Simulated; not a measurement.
# C2H5BSi: rigid scan of one bond length from a Python script

Wanted for C2H5BSi: a rigid scan of one bond length. SMILES: B1C=C[SiH2]1.

All numbers are computed with the Python package of the program. Level of theory: Hartree-Fock/6-31G*.

## Step 1: Starting point

Bond lengths: B1–C2 1.561 Å, C2–C3 1.365 Å, B1–Si4 1.751 Å, C3–Si4 1.702 Å, B1–H5 1.247 Å, C2–H6 1.101 Å, C3–H7 1.140 Å, Si4–H8 1.475 Å, Si4–H9 1.538 Å. Angles (14 of 15 angles, heavy atoms first): B1–C2–C3 96.1°, C2–B1–Si4 88.3°, C2–C3–Si4 97.2°, B1–Si4–C3 78.3°, B1–C2–H6 131.0°, C3–C2–H6 132.8°, C2–B1–H5 134.2°, Si4–B1–H5 137.4°, C2–C3–H7 130.5°, Si4–C3–H7 132.3°, B1–Si4–H8 112.6°, B1–Si4–H9 112.8°, C3–Si4–H8 114.2°, C3–Si4–H9 114.9°.

The script holds or builds the structure itself.

## Step 2: The script

Input file c2h5bsi.py:

```python
'''Stretching a bond of C2H5BSi, the rest held rigid.'''

import dft
from ase import Atoms
import numpy as np

atoms = Atoms(['B', 'C', 'C', 'Si', 'H', 'H', 'H', 'H', 'H'], positions=[
    [-0.76, 0.7339, -0.4319],
    [0.7919, 0.8779, -0.3504],
    [1.0209, -0.3351, 0.2324],
    [-0.603, -0.8357, 0.3288],
    [-1.6796, 1.4584, -0.8619],
    [1.4594, 1.6936, -0.667],
    [1.9959, -0.825, 0.5622],
    [-0.9498, -1.9442, -0.5809],
    [-1.1871, -0.8702, 1.7516],
])
c2h5bsi = dft.Crystal.molecule_from_ase(atoms)

symbols = [site.symbol for site in c2h5bsi.cartesian_sites]
start = np.array([site.position_ang for site in c2h5bsi.cartesian_sites])
axis = (start[5] - start[1]) / np.linalg.norm(start[5] - start[1])
moving = [5]
lengths, energies = [0.968, 1.012, 1.057, 1.101, 1.145, 1.189, 1.233, 1.299], []
for length in lengths:
    xyz = start.copy()
    xyz[moving] += (length - np.linalg.norm(start[5] - start[1])) * axis
    point = dft.Crystal.molecule()
    for symbol, place in zip(symbols, xyz):
        point = point.atom(symbol, place.tolist())
    setup = (
        point.calculation()
        .basis(gaussian='6-31G*')
        .functional('hf')
    )
    summary = setup.run(threads=1, backend='cpu').report
    energies.append(summary['free_energy_ev'])
    print(f'r = {length:6.3f} A  E = {energies[-1]:.5f} eV  <S^2> = {abs(summary["mean_field"]["state"]["spin_squared"]):.3f}')

# quartic fit about the minimum
fit = np.polynomial.Polynomial.fit(lengths, np.array(energies) - min(energies), 4).convert()
roots = [r.real for r in fit.deriv().roots() if abs(r.imag) < 1e-9 and fit.deriv(2)(r.real) > 0]
r_e = min(roots, key=lambda r: abs(r - lengths[int(np.argmin(energies))]))
print(f'minimum of the fit at {r_e:.4f} A, force constant {fit.deriv(2)(r_e):.2f} eV/A^2')
```

## Step 3: Launch

Command:

```sh
$ python c2h5bsi.py
```

The program printed:

```text
r =  0.968 A  E = -10669.77981 eV  <S^2> = 0.000
r =  1.012 A  E = -10669.97341 eV  <S^2> = 0.000
r =  1.057 A  E = -10670.05979 eV  <S^2> = 0.000
r =  1.101 A  E = -10670.05903 eV  <S^2> = 0.000
r =  1.145 A  E = -10669.99288 eV  <S^2> = 0.000
r =  1.189 A  E = -10669.87627 eV  <S^2> = 0.000
r =  1.233 A  E = -10669.72116 eV  <S^2> = 0.000
r =  1.299 A  E = -10669.43672 eV  <S^2> = 0.000
minimum of the fit at 1.0781 A, force constant 38.66 eV/A^2
```

Wall time 6 s (1 thread of Arm Neoverse V1, shared host); peak memory 0.18 GiB.

## Step 4: The runs side by side

One row for each of the 8 runs:

| run | distance (Å) | energy from run 3 (eV) | SCF cycles | CPU time (s) |
| --- | --- | --- | --- | --- |
| 1 | 0.97 | 0.2800 | 12 | 0.65 |
| 2 | 1.01 | 0.0864 | 12 | 0.66 |
| 3 | 1.06 | 0.0000 | 12 | 0.68 |
| 4 | 1.10 | 0.0008 | 12 | 0.67 |
| 5 | 1.15 | 0.0669 | 12 | 0.67 |
| 6 | 1.19 | 0.1835 | 12 | 0.66 |
| 7 | 1.23 | 0.3386 | 12 | 0.67 |
| 8 | 1.30 | 0.6231 | 12 | 0.68 |

## Step 5: Outcome

| quantity | value |
| --- | --- |
| bond length at the fit's minimum | 1.0781 Å |
| runs compared | 8 |
| range of energy | 0.623 eV |
| lowest point, distance (Å) | 1.06 |

What this shows: The curve has its lowest point inside the range, at 1.06. The ends stand 0.28 and 0.623 eV above it. Reading the output:
- The rest of the molecule is held rigid at a force-field or estimated start geometry, and the basis set is modest; single-reference methods fail as a bond breaks.
- The orbitals are restricted, so S² is zero by construction.
